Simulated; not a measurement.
# Hf2Rh: one candidate structure, part 3 of 3

Aim: relax Hf2Rh from this start, fluorite type (Fm-3m, No. 225), and see where it ends.

DFT PBE, scalar-relativistic, plane waves, PAW. Earlier steps stand in the parts before.

## (4) The relaxation

The input, input.yaml:

```yaml
crystal:
  lattice:
    - [0.0, 3.1922491892, 3.1922491892]
    - [3.1922491892, 0.0, 3.1922491892]
    - [3.1922491892, 3.1922491892, 0.0]
  atoms:
    - { symbol: Hf, position: [0.25, 0.25, 0.25] }
    - { symbol: Hf, position: [0.75, 0.75, 0.75] }
    - { symbol: Rh, position: [0.0, 0.0, 0.0] }
basis:
  ecutwfc: 420
kpoints:
  mp_grid: { grid: [12, 12, 12] }
hamiltonian:
  xc: pbe
scf:
  occupations: { method: gaussian, width: 0.1 }
output:
  forces: true
  stress: true
  eigenvalues: true
relax:
  adjacent_minimum: "off"
  f_tol: 0.01
  max_steps: 80
  cell: { stress_tol: 0.05 }
```

The run is started by

```sh
$ dft run input.yaml --threads 1 --pin off --max-ram 2560MiB --backend cpu --events-out ev --progress --plain --runs-dir out
```

The log of the run:

```text
Warning: RAYON_NUM_THREADS=1 ignored (pool sized by the plan → 1); use --threads N
Engine: dft, aarch64-unknown-linux-gnu
Pseudopotentials: kind: paw
Pseudopotential: Hf, paw, valence charge 26, recommended cutoff 420 eV (normal), Hf.paw
Pseudopotential: Rh, paw, valence charge 17, recommended cutoff 420 eV (normal), Rh.paw
Functional definition: PBE
  parameter kappa = 0.804
  parameter beta = 0.06672455060314922
  exchange = pbe_x(kappa = kappa, mu = beta*pi^2/3)
  correlation = pbe_c(beta = beta)
Crystal: 3 atoms, lattice volume = 65.061 Å³
Basis set: ecut = 420 eV, 1243 PW (Γ), exchange–correlation on 64×64×64 points (8 copies of the dense FFT grid, shifted against one another)
Bands: 42, of which v1, the nominal top of the filled ones, is band 35 counted from 1 (34 counted from 0)
Symmetry: 48 space group operations
Space group: Fm-3m (ITA 225), of the structure as read, at distance tolerance 4.0e-5 Å
k-points: 72 of 1728
Non-local potential: Hf, projectors of the file, l = 0: 3, l = 1: 2, l = 2: 2, l = 3: 3
Non-local potential: Rh, projectors of the file, l = 0: 3, l = 1: 2, l = 2: 2, l = 3: 1
PAW form: soft (Blöchl's): semilocal exchange-correlation on the pseudo side does not see the compensation charge
PAW one-centre angular grid: Hf, 590 points (default); XC on 64 Gauss nodes
PAW one-centre angular grid: Rh, 590 points (default); XC on 64 Gauss nodes
Initial density: superposition of atomic densities (neutral atoms: chi_scale 0, normalization atom), corrected by the library's trained network
Initial wavefunctions: pseudopotential atomic-orbital guess
Functional: x = pbe(κ = 0.804, μ = 0.2195149727645171), c = pbe(β = 0.06672455060314922)
SCF iter   1: F=—  HF=-37846.708988 eV  |F-HF|=—  |Δ(HF+E_count)|=         —  Δρ=8.55e-3  dr2=5.40e-2  ethr=1.77e-3  ⟨swp⟩=5.1  Hψ=9216  notcnv=0
preconditioner: auto → LDOS  [metal: Δε(μ)=0.038 eV  Ē_g=15.722 eV  σ=0.100 eV  W_gap=0.21  n_scr=14 (ndim 8)  ℏωp=34.8 eV  f_vac=0.023  D(μ)=3.06/eV (n_scr^D=26)  β→1.0]
SCF iter   2: F=—  HF=-37846.710252 eV  |F-HF|=—  |Δ(HF+E_count)|=   1.26e-3  Δρ=8.29e-3  dr2=5.91e-2  ethr=7.82e-5  ⟨swp⟩=2.0  Hψ=4955  notcnv=0  defer=101
SCF iter   3: F=—  HF=-37846.703365 eV  |F-HF|=—  |Δ(HF+E_count)|=   6.89e-3  Δρ=2.44e-3  dr2=5.06e-3  ethr=7.82e-5  ⟨swp⟩=2.0  Hψ=5268  notcnv=0  defer=101
SCF iter   4: F=—  HF=-37846.702722 eV  |F-HF|=—  |Δ(HF+E_count)|=   6.43e-4  Δρ=3.14e-4  dr2=1.05e-4  ethr=7.33e-6  ⟨swp⟩=2.0  Hψ=3273  notcnv=0  defer=101
SCF iter   5: F=—  HF=-37846.702715 eV  |F-HF|=—  |Δ(HF+E_count)|=   7.34e-6  Δρ=7.91e-5  dr2=2.47e-6  ethr=1.52e-7  ⟨swp⟩=2.0  Hψ=4507  notcnv=0  defer=101
SCF iter   6: F=—  HF=-37846.702715 eV  |F-HF|=—  |Δ(HF+E_count)|=   5.35e-8  Δρ=2.64e-5  dr2=4.26e-7  ethr=3.57e-9  ⟨swp⟩=2.8  Hψ=5528  notcnv=0  defer=100
SCF iter   7: F=-37846.702715 eV  HF=-37846.702715 eV  |F-HF|=1.80e-8  |Δ(HF+E_count)|=   2.57e-7  Δρ=6.65e-6  dr2=2.67e-8  ethr=1.45e-10  ⟨swp⟩=8.9  Hψ=13256  notcnv=0
SCF 1 converged in 7 iterations: F = -37846.702715 eV  dr2 = 2.67e-8
relax step   1: F+E_penalty+E_count = -37846.70271505 eV  Δ(F+E_penalty+E_count) = +0.000e0 eV  max|allowed force component| = 1.234e-17 eV/Å  Δτ_max = 0.0000 Å  P = +0.631 GPa  Ω = 65.061 Å³  (7 SCF iters, dr2 threshold 1.00e-7 eV, accepted)
Crystal: 3 atoms, lattice volume = 66.023 Å³
Initial density: handed on by an earlier stage of this run
Initial wavefunctions: those handed on with the density
iter 1 solved again at ethr=2.93e-5 eV; its pass at ethr=3.10e-3 eV (dr2=2.02e-2 eV) is discarded
SCF iter   1: F=—  HF=-37846.703060 eV  |F-HF|=—  |Δ(HF+E_count)|=         —  Δρ=4.11e-3  dr2=2.10e-2  ethr=2.93e-5  ⟨swp⟩=1.0  Hψ=12319  notcnv=0
preconditioner: auto → LDOS  [metal: Δε(μ)=0.029 eV  Ē_g=15.666 eV  σ=0.100 eV  W_gap=0.16  n_scr=14 (ndim 8)  ℏωp=34.5 eV  f_vac=0.037  D(μ)=3.12/eV (n_scr^D=26)  β→1.0]
SCF iter   2: F=—  HF=-37846.704194 eV  |F-HF|=—  |Δ(HF+E_count)|=   1.13e-3  Δρ=5.86e-3  dr2=3.06e-2  ethr=2.93e-5  ⟨swp⟩=2.0  Hψ=5426  notcnv=0
SCF iter   3: F=—  HF=-37846.700844 eV  |F-HF|=—  |Δ(HF+E_count)|=   3.35e-3  Δρ=2.05e-3  dr2=3.47e-3  ethr=2.93e-5  ⟨swp⟩=2.0  Hψ=3270  notcnv=0
SCF iter   4: F=—  HF=-37846.700419 eV  |F-HF|=—  |Δ(HF+E_count)|=   4.25e-4  Δρ=9.00e-5  dr2=6.52e-6  ethr=5.03e-6  ⟨swp⟩=2.0  Hψ=3464  notcnv=0
SCF iter   5: F=—  HF=-37846.700435 eV  |F-HF|=—  |Δ(HF+E_count)|=   1.59e-5  Δρ=7.39e-5  dr2=2.03e-6  ethr=9.45e-9  ⟨swp⟩=2.0  Hψ=5531  notcnv=0
SCF iter   6: F=—  HF=-37846.700432 eV  |F-HF|=—  |Δ(HF+E_count)|=   3.04e-6  Δρ=3.05e-5  dr2=3.32e-7  ethr=2.94e-9  ⟨swp⟩=2.0  Hψ=5336  notcnv=0
SCF iter   7: F=-37846.700431 eV  HF=-37846.700431 eV  |F-HF|=8.27e-8  |Δ(HF+E_count)|=   5.85e-7  Δρ=7.08e-6  dr2=1.69e-8  ethr=4.35e-10  ⟨swp⟩=4.8  Hψ=11057  notcnv=0
SCF 2 converged in 7 iterations: F = -37846.700431 eV  dr2 = 1.69e-8
relax step   2: F+E_penalty+E_count = -37846.70043123 eV  Δ(F+E_penalty+E_count) = +2.284e-3 eV  max|allowed force component| = 3.084e-17 eV/Å  Δτ_max = 0.0000 Å  P = -1.246 GPa  Ω = 66.023 Å³  energy of the carried Pulay correction = -3.674e-4 eV  (7 SCF iters, dr2 threshold 3.00e-7 eV, rejected (line search))
Crystal: 3 atoms, lattice volume = 65.381 Å³
iter 1 solved again at ethr=1.32e-5 eV; its pass at ethr=3.10e-3 eV (dr2=9.13e-3 eV) is discarded
SCF iter   1: F=—  HF=-37846.704355 eV  |F-HF|=—  |Δ(HF+E_count)|=         —  Δρ=2.72e-3  dr2=9.11e-3  ethr=1.32e-5  ⟨swp⟩=2.4  Hψ=11533  notcnv=0
preconditioner: auto → LDOS  [metal: Δε(μ)=0.022 eV  Ē_g=15.688 eV  σ=0.100 eV  W_gap=0.12  n_scr=14 (ndim 8)  ℏωp=34.7 eV  f_vac=0.033  D(μ)=3.08/eV (n_scr^D=26)  β→1.0]
SCF iter   2: F=—  HF=-37846.704843 eV  |F-HF|=—  |Δ(HF+E_count)|=   4.88e-4  Δρ=3.85e-3  dr2=1.30e-2  ethr=1.32e-5  ⟨swp⟩=2.0  Hψ=5294  notcnv=0
SCF iter   3: F=—  HF=-37846.703386 eV  |F-HF|=—  |Δ(HF+E_count)|=   1.46e-3  Δρ=1.34e-3  dr2=1.47e-3  ethr=1.32e-5  ⟨swp⟩=2.0  Hψ=3249  notcnv=0
SCF iter   4: F=—  HF=-37846.703208 eV  |F-HF|=—  |Δ(HF+E_count)|=   1.78e-4  Δρ=6.28e-5  dr2=3.96e-6  ethr=2.13e-6  ⟨swp⟩=2.0  Hψ=3468  notcnv=0
SCF iter   5: F=—  HF=-37846.703212 eV  |F-HF|=—  |Δ(HF+E_count)|=   4.59e-6  Δρ=4.56e-5  dr2=7.37e-7  ethr=5.74e-9  ⟨swp⟩=2.0  Hψ=5525  notcnv=0
SCF iter   6: F=—  HF=-37846.703211 eV  |F-HF|=—  |Δ(HF+E_count)|=   1.52e-6  Δρ=9.80e-6  dr2=2.84e-8  ethr=1.07e-9  ⟨swp⟩=2.7  Hψ=5580  notcnv=0
SCF iter   7: F=—  HF=-37846.703211 eV  |F-HF|=—  |Δ(HF+E_count)|=   3.98e-8  Δρ=2.28e-6  dr2=2.38e-9  ethr=4.12e-11  ⟨swp⟩=2.8  Hψ=5166  notcnv=0
SCF iter   8: F=—  HF=-37846.703211 eV  |F-HF|=—  |Δ(HF+E_count)|=   1.49e-9  Δρ=3.02e-7  dr2=4.16e-11  ethr=3.45e-12  ⟨swp⟩=2.0  Hψ=4653  notcnv=0
SCF iter   9: F=-37846.703211 eV  HF=-37846.703211 eV  |F-HF|=0.00e0  |Δ(HF+E_count)|=  2.18e-11  Δρ=6.63e-8  dr2=2.03e-12  ethr=1.00e-12  ⟨swp⟩=5.3  Hψ=13535  notcnv=0
SCF 3 converged in 9 iterations: F = -37846.703211 eV  dr2 = 2.03e-12
relax step   3: F+E_penalty+E_count = -37846.70321083 eV  Δ(F+E_penalty+E_count) = -4.958e-4 eV  max|allowed force component| = 4.934e-17 eV/Å  Δτ_max = 0.0000 Å  P = -0.009 GPa  Ω = 65.381 Å³  energy of the carried Pulay correction = -1.229e-4 eV  (9 SCF iters, accepted)
Initial wavefunctions: pseudopotential atomic-orbital guess (no wavefunctions were taken with the density)
iter 1 solved again at ethr=3.29e-8 eV; its pass at ethr=3.10e-3 eV (dr2=2.27e-5 eV) is discarded
SCF iter   1: F=—  HF=-37846.703276 eV  |F-HF|=—  |Δ(HF+E_count)|=         —  Δρ=1.09e-4  dr2=1.66e-7  ethr=3.29e-8  ⟨swp⟩=3.7  Hψ=18292  notcnv=0
preconditioner: auto → LDOS  [metal: Δε(μ)=0.024 eV  Ē_g=15.685 eV  σ=0.100 eV  W_gap=0.13  n_scr=14 (ndim 8)  ℏωp=34.7 eV  f_vac=0.034  D(μ)=3.08/eV (n_scr^D=26)  β→1.0]
SCF iter   2: F=—  HF=-37846.703331 eV  |F-HF|=—  |Δ(HF+E_count)|=   5.48e-5  Δρ=6.19e-6  dr2=1.80e-8  ethr=2.40e-10  ⟨swp⟩=2.1  Hψ=5505  notcnv=0
SCF iter   3: F=—  HF=-37846.703330 eV  |F-HF|=—  |Δ(HF+E_count)|=   1.26e-7  Δρ=6.40e-6  dr2=9.47e-9  ethr=2.61e-11  ⟨swp⟩=3.0  Hψ=6177  notcnv=0
SCF iter   4: F=—  HF=-37846.703331 eV  |F-HF|=—  |Δ(HF+E_count)|=   7.57e-8  Δρ=2.22e-6  dr2=9.82e-10  ethr=1.37e-11  ⟨swp⟩=2.0  Hψ=5443  notcnv=0
SCF iter   5: F=—  HF=-37846.703331 eV  |F-HF|=—  |Δ(HF+E_count)|=   9.97e-9  Δρ=4.76e-7  dr2=6.20e-11  ethr=1.42e-12  ⟨swp⟩=2.6  Hψ=5559  notcnv=0
SCF iter   6: F=-37846.703331 eV  HF=-37846.703331 eV  |F-HF|=0.00e0  |Δ(HF+E_count)|=  5.38e-10  Δρ=5.58e-8  dr2=1.81e-12  ethr=1.00e-12  ⟨swp⟩=6.2  Hψ=14867  notcnv=0
SCF 4 converged in 6 iterations: F = -37846.703331 eV  dr2 = 1.81e-12
relax step   4: F+E_penalty+E_count = -37846.70333058 eV  Δ(F+E_penalty+E_count) = -1.198e-4 eV  max|allowed force component| = 3.084e-17 eV/Å  Δτ_max = 0.0000 Å  P = -0.010 GPa  Ω = 65.381 Å³  stress off target by 9.71e-3 GPa  SCF on the basis re-selected at this cell (its energy is not comparable with the rows above)  (6 SCF iters)
basis re-selected at this cell: Δ(F+E_penalty+E_count) = -1.198e-4 eV, ΔP = -0.000 GPa vs the last step (what re-selecting the basis moved, of the pressure what is left beyond the Pulay correction that the steps carried, after the strain that the cell walked since its last selection, with what the two solves' SCF thresholds leave and, on support functions, any second-order correction that the steps lacked; it is no measure of the basis error at this ecutwfc). This SCF's stress stands 9.71e-3 GPa from its target on what of the cell is left free (relax.cell.stress_tol is 5.00e-2 GPa) and its largest allowed force component is 3.08e-17 eV/Å (relax.f_tol is 1.00e-2 eV/Å): within both
SCF converged after 6 iterations
Free energy (F): -37846.703331 eV
Harris-Foulkes:  -37846.703331 eV  (|F-HF|=0.00e0)
Internal energy: -37846.687923 eV  (E = F + TS)
E sigma→0 (E₀):  -37846.695627 eV
Entropy (-TS):   -0.015408 eV (-5.136 meV/atom)
Fermi energy:    18.143455 eV
--- Per-component energies (eV) ---
  E_band       = -198.804478
  E_kinetic    = 1419.183244
  E_local      = -13036.042525  (includes V_loc(G=0)·N_el)
  E_nonlocal   = -2135.711223
  E_hartree    = 5895.269356
  E_xc         = -821.987332
  E_vxc        = -810.683505  (∫ρ·V_xc dr)
  E_paw        = -17441.688358  (= ΣΔE_a)
  E_vpaw       = 2573.909840  (= ΣTr[D̂ρ^β])
  E_aug_tail   = 0.000886  (compensation charges beyond the density's cutoff)
  E_ewald      = -11725.711970
  E_smearing   = -0.015408  (= −TS)
  E_closure    = 0.000000  (closes the sum)
  Σ components = -37846.703331   (vs F -37846.703331, Δ=0.00e0)
--- Forces (eV/Å), atoms counted from 1 ---
  atom   1  Hf     0.00000000    -0.00000000     0.00000000
  atom   2  Hf    -0.00000000     0.00000000    -0.00000000
  atom   3  Rh    -0.00000000     0.00000000     0.00000000
  max |Σ_I F_I| component: 1.62e-17 eV/Å
--- Stress (GPa, compression-positive) ---
       -0.009712      -0.000000      -0.000000
       -0.000000      -0.009712      -0.000000
       -0.000000      -0.000000      -0.009712
  P = ⅓ Tr σ = -0.0097 GPa (-0.097 kbar)
--- Band table (eV; the first three rows and the last of 72) ---
  k-point 0: bands = ["-60.8041", "-44.1266", "-44.0735", "-28.6959", "-28.6959", "-28.6959", "-12.9173", "-12.9173", "-12.9173", "-12.6010", "-12.6010", "-12.6010", "5.9246", "5.9258", "5.9258", "5.9258", "5.9283", "5.9283", "5.9283", "5.9451", "5.9451", "5.9451", "5.9508", "5.9552", "5.9552", "5.9552", "11.0486", "14.1742", "14.1742", "15.0635", "15.0635", "15.0635", "16.6399", "16.6399", "16.6399", "19.1334", "19.1334", "22.8934", "22.8934", "22.8934", "24.4342", "24.4342"]
  k-point 1: bands = ["-60.8041", "-44.1257", "-44.0744", "-28.6959", "-28.6959", "-28.6958", "-12.9121", "-12.9121", "-12.9117", "-12.6087", "-12.6066", "-12.6066", "5.9253", "5.9261", "5.9261", "5.9261", "5.9284", "5.9284", "5.9288", "5.9443", "5.9446", "5.9446", "5.9502", "5.9544", "5.9544", "5.9547", "11.1569", "14.2090", "14.2090", "15.0036", "15.0441", "15.0441", "16.6329", "16.7155", "16.7155", "19.1372", "19.1372", "22.5860", "22.7271", "22.7271", "24.0922", "24.0922"]
  k-point 2: bands = ["-60.8041", "-44.1231", "-44.0771", "-28.6961", "-28.6961", "-28.6955", "-12.8967", "-12.8967", "-12.8956", "-12.6303", "-12.6229", "-12.6229", "5.9264", "5.9267", "5.9267", "5.9275", "5.9288", "5.9288", "5.9301", "5.9423", "5.9434", "5.9434", "5.9486", "5.9523", "5.9523", "5.9534", "11.4734", "14.3082", "14.3082", "14.8738", "14.9943", "14.9943", "16.5578", "16.9279", "16.9279", "19.1568", "19.1568", "21.8886", "22.2723", "22.2723", "23.4223", "23.4223"]
  k-point 71: bands = ["-60.8040", "-44.1004", "-44.1004", "-28.6975", "-28.6950", "-28.6950", "-12.9830", "-12.9661", "-12.7622", "-12.7622", "-12.5608", "-12.5549", "5.9072", "5.9079", "5.9218", "5.9218", "5.9228", "5.9276", "5.9393", "5.9393", "5.9448", "5.9493", "5.9499", "5.9499", "5.9632", "5.9644", "13.9145", "13.9145", "14.3133", "14.9069", "15.0173", "15.5025", "16.6858", "16.6858", "18.4669", "18.6418", "18.6418", "19.6418", "21.0595", "21.1884", "21.1884", "21.5029"]
--- Relaxed structure (3 steps of the walk, 2 accepted, 1 SCFs on fresh bases) ---
  F+E_penalty+E_count = -37846.70333058 eV   max|allowed force component| = 3.084e-17 eV/Å   (the final SCF, on the basis selected at the relaxed cell)
  cell:  # Å, volume = 65.3812 Å³
    - [3.1209153701485484e-34, 3.1974790243979867, 3.1974790243979867]
    - [3.1974790243979867, 1.7196880611022612e-34, 3.1974790243979867]
    - [3.1974790243979867, 3.1974790243979867, 1.910764512335846e-34]
  atoms:
    - { symbol: Hf, position: [0.24999999999999997, 0.24999999999999997, 0.24999999999999997] }
    - { symbol: Hf, position: [0.7499999999999999, 0.7499999999999999, 0.7499999999999999] }
    - { symbol: Rh, position: [-4.3716727942719075e-35, 2.0804396735843244e-35, 7.974800536061752e-35] }
```

Wall time 44 s (1 thread of Arm Neoverse V2, shared host); peak memory 0.45 GiB.

The steps of the relaxation:

| step | energy from step 1 (eV/cell) | largest force component (eV/Å) | pressure (GPa) | volume (Å³) |
| --- | --- | --- | --- | --- |
| 1 | 0.0000 | 0.0000 | 0.63 | 65.06 |
| 2 | 0.0023 | 0.0000 | -1.25 | 66.02 |
| 3 | -0.0005 | 0.0000 | -0.01 | 65.38 |
| 4 | -0.0006 | 0.0000 | -0.01 | 65.38 |

Step 1 is the start. Step 4 repeats the geometry before it on a plane-wave basis chosen anew for that cell, so its energy need not be comparable with the rows above. Step 2 was tried and not accepted.

Lengths and angles in the start's conventional setting:

|  | before | after | change |
| --- | --- | --- | --- |
| a (Å) | 6.384 | 6.395 | +0.2 % |
| b (Å) | 6.384 | 6.395 | +0.2 % |
| c (Å) | 6.384 | 6.395 | +0.2 % |
| volume (Å³/atom) | 21.69 | 21.79 | +0.5 % |
| shortest distance (Å) | 2.765 | 2.769 | +0.2 % |
| space group (0.01 Å) | Fm-3m | Fm-3m | same |

The run keeps the 48 symmetry operations of the start, so it could not have lowered the symmetry.

## (5) Results

This closing draws on all 3 parts. Changes of volume or cell count from the first structure of part 1.

Formation energies count from the elements, computed with the same settings in runs not shown here.

```
                          quantity                                                                      value
               cell (conventional)  a = 6.395 Å, b = 6.395 Å, c = 6.395 Å, α = 90.00°, β = 90.00°, γ = 90.00°
                       space group                                                            Fm-3m (No. 225)
                            volume                                                              21.79 Å³/atom
                   gap on the mesh                                                               none (metal)
formation energy from the elements                                                             -0.361 eV/atom
```

**Reading.** The space group stayed Fm-3m, and from the first guess the volume went from 16.96 to 21.79 Å³/atom. With -0.36 eV/atom it lies under the elements, which doesn't yet make it stable against other compounds of them. Spin-orbit coupling is left out for Hf.
